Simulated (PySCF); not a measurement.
# MnH₆O₆ (-2): ligand-field states, part 2 of 2

PySCF 2.14.0. Atoms count from 0. Earlier steps stand in the parts before.

### 5 Ligand-field states: state-averaged CASSCF (axial bond length × 1.05) in water

The job: settings as JSON, then the geometry in Å.

```
{"job": {"kind": "lf", "basis": {"metal": "x2c-TZVPall", "ligand": "x2c-SVPall"}, "nevpt": true, "solvent": "water", "reuse": true}, "charge": -2, "metal": "Mn", "open_shell": "d3"}
Mn     0.000000     0.000000     0.000000
O      0.000000     0.000000     1.953000
H      0.800000     0.000000     2.493000
O      0.000000     0.000000    -1.953000
H     -0.800000     0.000000    -2.493000
O      1.860000     0.000000     0.000000
H      2.400000     0.800000     0.000000
O     -1.860000     0.000000     0.000000
H     -2.400000    -0.800000     0.000000
O      0.000000     1.860000     0.000000
H      0.000000     2.400000     0.800000
O     -0.000000    -1.860000     0.000000
H     -0.000000    -2.400000    -0.800000
```

Level: state-averaged CASSCF of the metal d shell, SC-NEVPT2 on the averaged canonical orbitals, state-interaction spin-orbit coupling.

What it wrote:

```text
basis functions 162, electrons 81, active (3e, 5o)
start from the orbitals of the previous structure
stage 1: DIIS on the effective Fock matrix, level shift 0.30
cycle   1  E = -1606.9984214765  dE = -1.607e+03  max|g| = 3.986e+00
cycle   2  E = -1609.6147359620  dE = -2.616e+00  max|g| = 4.197e-01
cycle   3  E = -1609.6437243211  dE = -2.899e-02  max|g| = 4.733e-01
cycle   4  E = -1609.4598863744  dE =  1.838e-01  max|g| = 7.168e-01
cycle   5  E = -1609.0888844918  dE =  3.710e-01  max|g| = 9.399e-01
cycle   6  E = -1608.3609945336  dE =  7.279e-01  max|g| = 1.306e+00
cycle   7  E = -1607.6747322453  dE =  6.863e-01  max|g| = 1.612e+00
cycle   8  E = -1607.2861474106  dE =  3.886e-01  max|g| = 2.011e+00
cycle   9  E = -1606.9905610216  dE =  2.956e-01  max|g| = 2.153e+00
cycle  10  E = -1606.7285185598  dE =  2.620e-01  max|g| = 1.821e+00
cycle  11  E = -1606.6292306880  dE =  9.929e-02  max|g| = 1.591e+00
cycle  12  E = -1606.5819766305  dE =  4.725e-02  max|g| = 1.810e+00
cycle  13  E = -1606.7374221908  dE = -1.554e-01  max|g| = 2.129e+00
cycle  14  E = -1607.6585332653  dE = -9.211e-01  max|g| = 1.828e+00
cycle  15  E = -1608.3178283787  dE = -6.593e-01  max|g| = 1.496e+00
stage 2: quasi-Newton rotations from the point of smallest gradient
cycle  17  E = -1609.7250956217  dE = -1.104e-01  max|g| = 4.376e-01
cycle  18  E = -1609.8868513014  dE = -1.618e-01  max|g| = 1.131e-01
cycle  19  E = -1609.9002194100  dE = -1.337e-02  max|g| = 4.692e-02
cycle  20  E = -1609.9042696928  dE = -4.050e-03  max|g| = 1.185e-02
cycle  21  E = -1609.9046970230  dE = -4.273e-04  max|g| = 5.785e-03
cycle  22  E = -1609.9048048054  dE = -1.078e-04  max|g| = 2.575e-03
cycle  23  E = -1609.9048292270  dE = -2.442e-05  max|g| = 1.691e-03
cycle  24  E = -1609.9048381819  dE = -8.955e-06  max|g| = 6.593e-04
cycle  25  E = -1609.9048396439  dE = -1.462e-06  max|g| = 2.171e-04
cycle  26  E = -1609.9048398832  dE = -2.392e-07  max|g| = 9.372e-05
cycle  27  E = -1609.9048399290  dE = -4.590e-08  max|g| = 1.033e-04
cycle  28  E = -1609.9048399461  dE = -1.708e-08  max|g| = 3.358e-05
cycle  29  E = -1609.9048399487  dE = -2.532e-09  max|g| = 1.502e-05
cycle  30  E = -1609.9048399495  dE = -8.552e-10  max|g| = 1.167e-05
cycle  31  E = -1609.9048399496  dE = -1.151e-10  max|g| = 1.864e-06
converged average energy = -1609.9048399496

 mult deg   label        CASSCF/cm-1   NEVPT2/cm-1
   4   1   4Ag                 0.0           0.0
   2   1   2Ag             20391.9       18880.3
   2   1   2Ag             20518.9       18961.7
   2   1   2Ag             21384.8       19583.9
   2   1   2Ag             21520.9       19739.7
   2   1   2Ag             21866.4       20047.5
   4   1   4Ag             19966.6       26125.9
   4   1   4Ag             20864.1       27678.8
   2   1   2Ag             29940.5       28254.7
   2   1   2Ag             30885.8       29471.5
   2   1   2Ag             31096.4       29720.6
   4   1   4Ag             23333.1       29959.0
   4   1   4Ag             28609.0       33335.6
   4   1   4Ag             32329.6       38067.6
   4   1   4Ag             33473.2       39739.8
   2   1   2Ag             38103.9       42444.9
   2   1   2Ag             37772.7       42801.5
   2   1   2Ag             38696.2       43689.7
   2   1   2Ag             41067.7       45333.4
   2   1   2Ag             40922.1       45713.2
   2   1   2Ag             41631.0       46026.2
   2   1   2Ag             42040.5       46760.9
   2   1   2Ag             43720.8       47180.7
   2   1   2Ag             44947.6       48991.4
   2   1   2Ag             46407.1       50024.1
   2   1   2Ag             48035.7       51898.9
   2   1   2Ag             48962.6       53331.7
   2   1   2Ag             53532.8       55160.5
   4   1   4Ag             48574.3       57152.3
   4   1   4Ag             49125.0       58501.3
   2   1   2Ag             57068.8       58675.2
   2   1   2Ag             58863.7       59351.4
   2   1   2Ag             57700.8       59841.0
   4   1   4Ag             51095.8       60101.2
   2   1   2Ag             61717.3       68402.3
   2   1   2Ag             61017.9       68934.9
   2   1   2Ag             69533.4       70282.1
   2   1   2Ag             62421.5       71535.6
   2   1   2Ag             64927.1       71586.6
   2   1   2Ag             62930.2       72503.2
   2   1   2Ag             65929.3       73061.1
   2   1   2Ag             71735.8       75853.5
   2   1   2Ag             71096.0       76071.9
   2   1   2Ag             71936.9       77114.8
   2   1   2Ag             72849.5       78451.9
   2   1   2Ag             89769.3       89267.8
   2   1   2Ag             91064.3       90996.3
   2   1   2Ag             93445.9       97424.4
   2   1   2Ag             96620.3       98954.5
   2   1   2Ag             95047.8       99011.0

spin-orbit levels / cm-1
      0.00  x2  4Ag 1.00
      1.37  x2  4Ag 1.00
  18856.15  x2  2Ag 0.97
  18944.39  x2  2Ag 0.97
  19554.86  x2  2Ag 0.88 2Ag 0.10
  19748.00  x2  2Ag 0.88 2Ag 0.10
  20047.23  x2  2Ag 0.97
  26119.30  x2  4Ag 0.98
  26132.35  x2  4Ag 0.99
  27668.74  x2  4Ag 0.96
  27694.19  x2  4Ag 0.98
  28283.40  x2  2Ag 0.96 4Ag 0.03
  29473.83  x2  2Ag 0.90 2Ag 0.06
  29706.21  x2  2Ag 0.80 4Ag 0.11 2Ag 0.07
  29977.37  x2  4Ag 0.97
  30013.31  x2  4Ag 0.87 2Ag 0.12
  33361.37  x2  4Ag 0.99
  33373.98  x2  4Ag 0.99
  38082.54  x2  4Ag 1.00
  38095.98  x2  4Ag 1.00
  39747.35  x2  4Ag 0.99
  39764.74  x2  4Ag 1.00
  42448.63  x2  2Ag 0.99
  42834.37  x2  2Ag 0.98
  43696.02  x2  2Ag 0.99
  45333.12  x2  2Ag 0.98
  45716.85  x2  2Ag 0.98
  46050.64  x2  2Ag 0.98
  46767.76  x2  2Ag 0.97
  47214.64  x2  2Ag 0.97
```

Wall time 16 s (1 thread of Arm Neoverse V1, shared host); peak memory 0.43 GiB.

Warnings kept with the result: strongly covalent, metal-shell active space is small for this complex.

From this job:

```tsv
quantity	value
spin-orbit constant ζ	344 cm⁻¹
```

Powder susceptibility:

```tsv
T (K)	χT (cm³ K/mol)	μ(eff)
2	1.779	3.77
20	1.834	3.83
100	1.838	3.83
300	1.846	3.84
```

### 6 Ligand-field states: state-averaged CASSCF (axial bond length × 1.1) in water

Settings changed since step 5:

```diff
@@ -2,6 +2,6 @@
 Mn     0.000000     0.000000     0.000000
-O      0.000000     0.000000     1.953000
-H      0.800000     0.000000     2.493000
-O      0.000000     0.000000    -1.953000
-H     -0.800000     0.000000    -2.493000
+O      0.000000     0.000000     2.046000
+H      0.800000     0.000000     2.586000
+O      0.000000     0.000000    -2.046000
+H     -0.800000     0.000000    -2.586000
 O      1.860000     0.000000     0.000000
```

Level: state-averaged CASSCF of the metal d shell, SC-NEVPT2 on the averaged canonical orbitals, state-interaction spin-orbit coupling.

What it wrote:

```text
basis functions 162, electrons 81, active (3e, 5o)
start from the orbitals of the previous structure
stage 1: DIIS on the effective Fock matrix, level shift 0.30
cycle   1  E = -1609.4686209020  dE = -1.609e+03  max|g| = 1.255e+00
cycle   2  E = -1609.8720572721  dE = -4.034e-01  max|g| = 1.292e-01
cycle   3  E = -1609.8148532664  dE =  5.720e-02  max|g| = 3.403e-01
cycle   4  E = -1609.7420978420  dE =  7.276e-02  max|g| = 3.773e-01
cycle   5  E = -1609.6505638667  dE =  9.153e-02  max|g| = 4.252e-01
cycle   6  E = -1608.5068073718  dE =  1.144e+00  max|g| = 1.481e+00
cycle   7  E = -1606.4284685844  dE =  2.078e+00  max|g| = 1.847e+00
cycle   8  E = -1605.5798857226  dE =  8.486e-01  max|g| = 1.719e+00
cycle   9  E = -1605.8577797258  dE = -2.779e-01  max|g| = 1.644e+00
cycle  10  E = -1606.0105017510  dE = -1.527e-01  max|g| = 2.059e+00
cycle  11  E = -1605.8465121006  dE =  1.640e-01  max|g| = 2.300e+00
cycle  12  E = -1605.5178198942  dE =  3.287e-01  max|g| = 2.681e+00
cycle  13  E = -1605.2838354715  dE =  2.340e-01  max|g| = 2.862e+00
cycle  14  E = -1605.0743212669  dE =  2.095e-01  max|g| = 2.803e+00
cycle  15  E = -1606.1634509130  dE = -1.089e+00  max|g| = 1.957e+00
stage 2: quasi-Newton rotations from the point of smallest gradient
cycle  17  E = -1609.8977112966  dE = -2.565e-02  max|g| = 4.409e-02
cycle  18  E = -1609.8983046253  dE = -5.933e-04  max|g| = 5.460e-02
cycle  19  E = -1609.9006459593  dE = -2.341e-03  max|g| = 8.278e-03
cycle  20  E = -1609.9007219642  dE = -7.600e-05  max|g| = 2.997e-03
cycle  21  E = -1609.9007480512  dE = -2.609e-05  max|g| = 4.969e-04
cycle  22  E = -1609.9007493724  dE = -1.321e-06  max|g| = 1.690e-04
cycle  23  E = -1609.9007495697  dE = -1.973e-07  max|g| = 5.135e-05
cycle  24  E = -1609.9007495884  dE = -1.867e-08  max|g| = 2.239e-05
cycle  25  E = -1609.9007495916  dE = -3.228e-09  max|g| = 1.089e-05
cycle  26  E = -1609.9007495920  dE = -3.540e-10  max|g| = 2.645e-06
converged average energy = -1609.9007495920

 mult deg   label        CASSCF/cm-1   NEVPT2/cm-1
   4   1   4Ag                 0.0           0.0
   2   1   2Ag             20265.9       18813.8
   2   1   2Ag             20520.3       18959.9
   2   1   2Ag             21174.4       19163.8
   2   1   2Ag             21462.0       19656.2
   2   1   2Ag             21771.2       19772.4
   4   1   4Ag             17055.1       22757.5
   4   1   4Ag             18638.1       25586.8
   2   1   2Ag             29505.0       28355.0
   4   1   4Ag             25012.8       29326.1
   2   1   2Ag             30357.1       29409.8
   2   1   2Ag             30762.5       29988.4
   4   1   4Ag             23626.2       30432.3
   4   1   4Ag             32089.8       38470.7
   2   1   2Ag             35044.7       38891.1
   2   1   2Ag             35829.3       40559.5
   4   1   4Ag             33614.9       41160.7
   2   1   2Ag             36103.7       41233.5
   2   1   2Ag             38894.7       42743.7
   2   1   2Ag             39312.1       42771.2
   2   1   2Ag             41439.3       44587.0
   2   1   2Ag             40329.5       45054.2
   2   1   2Ag             40720.0       45378.7
   2   1   2Ag             44359.0       48609.6
   2   1   2Ag             45741.3       49826.2
   2   1   2Ag             47563.2       51872.5
   2   1   2Ag             50025.5       53230.0
   4   1   4Ag             46384.7       54182.1
   2   1   2Ag             49003.2       54324.4
   4   1   4Ag             47151.3       56598.2
   4   1   4Ag             49086.0       57912.4
   2   1   2Ag             58367.4       59355.0
   2   1   2Ag             57450.1       60968.0
   2   1   2Ag             56029.7       61279.9
   2   1   2Ag             56632.3       61555.3
   2   1   2Ag             59390.7       64867.8
   2   1   2Ag             60616.9       67194.2
   2   1   2Ag             66991.1       67464.3
   2   1   2Ag             63153.0       69056.2
   2   1   2Ag             60952.9       70456.8
   2   1   2Ag             64677.5       71777.7
   2   1   2Ag             67535.7       71831.1
   2   1   2Ag             68973.1       74133.3
   2   1   2Ag             70048.2       76428.9
   2   1   2Ag             71001.5       76561.5
   2   1   2Ag             87301.9       86895.7
   2   1   2Ag             89395.8       89946.7
   2   1   2Ag             90548.5       92270.3
   2   1   2Ag             97574.6       97727.5
   2   1   2Ag             93523.7       99869.1

spin-orbit levels / cm-1
      0.00  x2  4Ag 1.00
      1.46  x2  4Ag 1.00
  18772.02  x2  2Ag 0.96
  18932.32  x2  2Ag 0.94 2Ag 0.04
  19153.60  x2  2Ag 0.91 2Ag 0.05
  19642.17  x2  2Ag 0.85 2Ag 0.11
  19780.16  x2  2Ag 0.87 2Ag 0.11
  22770.40  x2  4Ag 0.99
  22778.98  x2  4Ag 0.99
  25590.54  x2  4Ag 0.99
  25608.07  x2  4Ag 0.99
  28341.71  x2  2Ag 0.96 4Ag 0.03
  29255.49  x2  4Ag 0.67 2Ag 0.28 2Ag 0.04
  29317.43  x2  4Ag 0.85 2Ag 0.10 2Ag 0.04
  29525.40  x2  2Ag 0.60 4Ag 0.36
  30054.29  x2  2Ag 0.86 4Ag 0.08 4Ag 0.04
  30444.10  x2  4Ag 0.99
  30462.57  x2  4Ag 0.96 2Ag 0.04
  38476.66  x2  4Ag 0.99
  38498.36  x2  4Ag 0.99
  38902.29  x2  2Ag 0.99
  40536.14  x2  2Ag 0.92 4Ag 0.06
  41172.56  x2  4Ag 0.79 2Ag 0.20
  41196.85  x2  4Ag 0.82 2Ag 0.15
  41270.40  x2  2Ag 0.63 4Ag 0.33 2Ag 0.04
  42750.68  x2  2Ag 0.50 2Ag 0.48
  42810.19  x2  2Ag 0.51 2Ag 0.49
  44588.86  x2  2Ag 0.95 2Ag 0.03
  45077.89  x2  2Ag 0.96
  45394.92  x2  2Ag 0.98
```

Wall time 14 s (1 thread of Arm Neoverse V1, shared host); peak memory 0.44 GiB.

Warnings kept with the result: strongly covalent, metal-shell active space is small for this complex.

Key values:

```tsv
quantity	value
spin-orbit constant ζ	344 cm⁻¹
```

Powder susceptibility:

```tsv
T (K)	χT (cm³ K/mol)	μ(eff)
2	1.768	3.76
20	1.830	3.83
100	1.835	3.83
300	1.844	3.84
```

### 7 Ligand-field states: state-averaged CASSCF (axial bond length × 1.2) in water

Settings changed since step 6:

```diff
@@ -2,6 +2,6 @@
 Mn     0.000000     0.000000     0.000000
-O      0.000000     0.000000     2.046000
-H      0.800000     0.000000     2.586000
-O      0.000000     0.000000    -2.046000
-H     -0.800000     0.000000    -2.586000
+O      0.000000     0.000000     2.232000
+H      0.800000     0.000000     2.772000
+O      0.000000     0.000000    -2.232000
+H     -0.800000     0.000000    -2.772000
 O      1.860000     0.000000     0.000000
```

With the program's defaults for keys left out, this is: state-averaged CASSCF of the metal d shell, SC-NEVPT2 on the averaged canonical orbitals, state-interaction spin-orbit coupling.

What it wrote:

```text
basis functions 162, electrons 81, active (3e, 5o)
start from the orbitals of the previous structure
stage 1: DIIS on the effective Fock matrix, level shift 0.30
cycle   1  E = -1609.0635866590  dE = -1.609e+03  max|g| = 1.558e+00
cycle   2  E = -1609.6222356852  dE = -5.586e-01  max|g| = 6.206e-01
cycle   3  E = -1609.6025623488  dE =  1.967e-02  max|g| = 5.537e-01
cycle   4  E = -1609.7135541450  dE = -1.110e-01  max|g| = 3.430e-01
cycle   5  E = -1609.7824741305  dE = -6.892e-02  max|g| = 2.497e-01
cycle   6  E = -1609.8376361733  dE = -5.516e-02  max|g| = 1.739e-01
cycle   7  E = -1609.8424563576  dE = -4.820e-03  max|g| = 1.133e-01
cycle   8  E = -1609.6894679233  dE =  1.530e-01  max|g| = 4.111e-01
cycle   9  E = -1609.2499475942  dE =  4.395e-01  max|g| = 8.555e-01
cycle  10  E = -1608.3972212304  dE =  8.527e-01  max|g| = 1.397e+00
cycle  11  E = -1607.0776190269  dE =  1.320e+00  max|g| = 1.865e+00
cycle  12  E = -1605.7865815301  dE =  1.291e+00  max|g| = 1.840e+00
cycle  13  E = -1604.7814277652  dE =  1.005e+00  max|g| = 2.370e+00
cycle  14  E = -1604.1225024919  dE =  6.589e-01  max|g| = 2.448e+00
cycle  15  E = -1603.7439178126  dE =  3.786e-01  max|g| = 2.183e+00
stage 2: quasi-Newton rotations from the point of smallest gradient
cycle  17  E = -1609.8683247810  dE = -2.587e-02  max|g| = 5.674e-02
cycle  18  E = -1609.8766724462  dE = -8.348e-03  max|g| = 3.176e-02
cycle  19  E = -1609.8778269448  dE = -1.154e-03  max|g| = 1.633e-02
cycle  20  E = -1609.8782852202  dE = -4.583e-04  max|g| = 3.898e-03
cycle  21  E = -1609.8783102282  dE = -2.501e-05  max|g| = 8.254e-04
cycle  22  E = -1609.8783142772  dE = -4.049e-06  max|g| = 2.847e-04
cycle  23  E = -1609.8783146564  dE = -3.791e-07  max|g| = 8.971e-05
cycle  24  E = -1609.8783147049  dE = -4.853e-08  max|g| = 4.587e-05
cycle  25  E = -1609.8783147112  dE = -6.322e-09  max|g| = 1.425e-05
cycle  26  E = -1609.8783147119  dE = -7.476e-10  max|g| = 4.257e-06
converged average energy = -1609.8783147119

 mult deg   label        CASSCF/cm-1   NEVPT2/cm-1
   4   1   4Ag                 0.0           0.0
   4   1   4Ag             12167.5       16666.4
   2   1   2Ag             20586.8       18218.1
   2   1   2Ag             19852.5       18518.0
   2   1   2Ag             20353.0       18606.9
   2   1   2Ag             21446.6       18951.0
   2   1   2Ag             21170.7       19492.7
   4   1   4Ag             14694.1       21402.8
   4   1   4Ag             19204.1       22581.4
   2   1   2Ag             28011.2       28393.3
   2   1   2Ag             28736.1       29108.5
   2   1   2Ag             29393.6       29904.9
   4   1   4Ag             24218.3       31286.1
   2   1   2Ag             30400.0       32152.2
   2   1   2Ag             32191.5       35682.7
   2   1   2Ag             31642.1       36387.8
   2   1   2Ag             33683.4       36413.8
   2   1   2Ag             36190.7       38232.9
   4   1   4Ag             31564.0       39278.5
   2   1   2Ag             37095.3       39520.5
   2   1   2Ag             37220.7       40853.4
   4   1   4Ag             33111.7       42249.3
   2   1   2Ag             38092.1       42649.2
   2   1   2Ag             43456.4       47712.1
   2   1   2Ag             44416.9       49681.7
   2   1   2Ag             45596.1       50207.8
   4   1   4Ag             43733.4       51476.5
   4   1   4Ag             44038.0       51773.2
   2   1   2Ag             46845.5       51978.3
   2   1   2Ag             52026.8       52821.0
   4   1   4Ag             46190.3       53692.6
   2   1   2Ag             48333.1       54658.2
   2   1   2Ag             51601.1       58033.5
   2   1   2Ag             53379.3       60042.1
   2   1   2Ag             58076.7       62443.8
   2   1   2Ag             59392.0       63080.7
   2   1   2Ag             57262.6       63171.5
   2   1   2Ag             58825.6       63405.9
   2   1   2Ag             63317.7       63941.5
   2   1   2Ag             61238.8       64115.7
   2   1   2Ag             61593.6       64733.2
   2   1   2Ag             62086.8       67212.1
   2   1   2Ag             63842.9       68471.4
   2   1   2Ag             67914.5       73119.4
   2   1   2Ag             65129.3       73461.7
   2   1   2Ag             85281.2       85255.8
   2   1   2Ag             87856.6       86515.5
   2   1   2Ag             88559.8       90230.7
   2   1   2Ag             90453.2       96476.6
   2   1   2Ag             99742.3       99198.5

spin-orbit levels / cm-1
      0.00  x2  4Ag 1.00
      1.95  x2  4Ag 1.00
  16603.11  x2  4Ag 0.97
  16661.05  x2  4Ag 0.99
  18170.63  x2  2Ag 0.92 2Ag 0.04
  18524.44  x2  2Ag 0.67 2Ag 0.24 2Ag 0.04
  18614.24  x2  2Ag 0.72 2Ag 0.23
  18967.47  x2  2Ag 0.94
  19498.83  x2  2Ag 0.96
  21396.07  x2  4Ag 0.97
  21436.04  x2  4Ag 0.97
  22616.07  x2  4Ag 0.99
  22645.54  x2  4Ag 0.96 4Ag 0.03
  28408.49  x2  2Ag 0.99
  29130.78  x2  2Ag 0.99
  29916.55  x2  2Ag 0.99
  31287.22  x2  4Ag 0.99
  31295.59  x2  4Ag 0.99
  32176.99  x2  2Ag 0.99
  35674.29  x2  2Ag 0.96
  36309.99  x2  2Ag 0.55 2Ag 0.41 2Ag 0.04
  36557.82  x2  2Ag 0.57 2Ag 0.43
  38242.58  x2  2Ag 0.99
  39268.08  x2  4Ag 0.88 2Ag 0.11
  39303.36  x2  4Ag 0.99
  39567.53  x2  2Ag 0.87 4Ag 0.12
  40864.31  x2  2Ag 0.99
  42255.44  x2  4Ag 0.99
  42281.81  x2  4Ag 1.00
  42672.74  x2  2Ag 0.99
```

It took 14 s on 1 thread of Arm Neoverse V1, shared host; peak memory 0.45 GiB.

Warnings kept with the result: strongly covalent, metal-shell active space is small for this complex.

Key values:

```tsv
quantity	value
spin-orbit constant ζ	342 cm⁻¹
```

Powder susceptibility:

```tsv
T (K)	χT (cm³ K/mol)	μ(eff)
2	1.717	3.71
20	1.821	3.82
100	1.827	3.82
300	1.838	3.83
```

### 8 Ligand field across the series

From the NEVPT2 states (cm⁻¹; the spread is that of the fitted one-electron ligand-field levels):

```tsv
step	setting	ground state	next state	orbital spread	Racah B	ζ	μ(eff), 300 K
2	as given	4Ag	2Eg at 18868	27099	1090	344	3.84
3	axial bond length × 0.9	4Ag	2Ag at 17833	38761	1086	342	3.85
4	axial bond length × 0.95	4Ag	2Ag at 18634	32357	1087	344	3.85
5	axial bond length × 1.05	4Ag	2Ag at 18880	29227	1107	344	3.84
6	axial bond length × 1.1	4Ag	2Ag at 18814	31088	1106	344	3.84
7	axial bond length × 1.2	4Ag	4Ag at 16666	33422	1066	342	3.83
```

### 9 Summary of results

This closing draws on all 2 parts.

```
                                                                 quantity       value
           spin-orbit constant ζ (step 2, state-averaged CASSCF in water)    344 cm⁻¹
        ground multiplicity, μ(eff) at 300 K (step 2, 6 donors at 1.86 Å)  4, 3.84 μB
ground multiplicity, μ(eff) at 300 K (step 3, 6 donors at 1.67 to 1.86 Å)  4, 3.85 μB
ground multiplicity, μ(eff) at 300 K (step 4, 6 donors at 1.77 to 1.86 Å)  4, 3.85 μB
ground multiplicity, μ(eff) at 300 K (step 5, 6 donors at 1.86 to 1.95 Å)  4, 3.84 μB
ground multiplicity, μ(eff) at 300 K (step 6, 6 donors at 1.86 to 2.05 Å)  4, 3.84 μB
ground multiplicity, μ(eff) at 300 K (step 7, 6 donors at 1.86 to 2.23 Å)  4, 3.83 μB
```

The spread of the ligand-field levels runs from 27099 cm⁻¹ (as given) to 38761 cm⁻¹ (axial bond length × 0.9); μ(eff) at 300 K: 3.83 to 3.85 μB. The bonding is strongly covalent, and an active space of the metal's shell alone is small for it, so these values are rough.
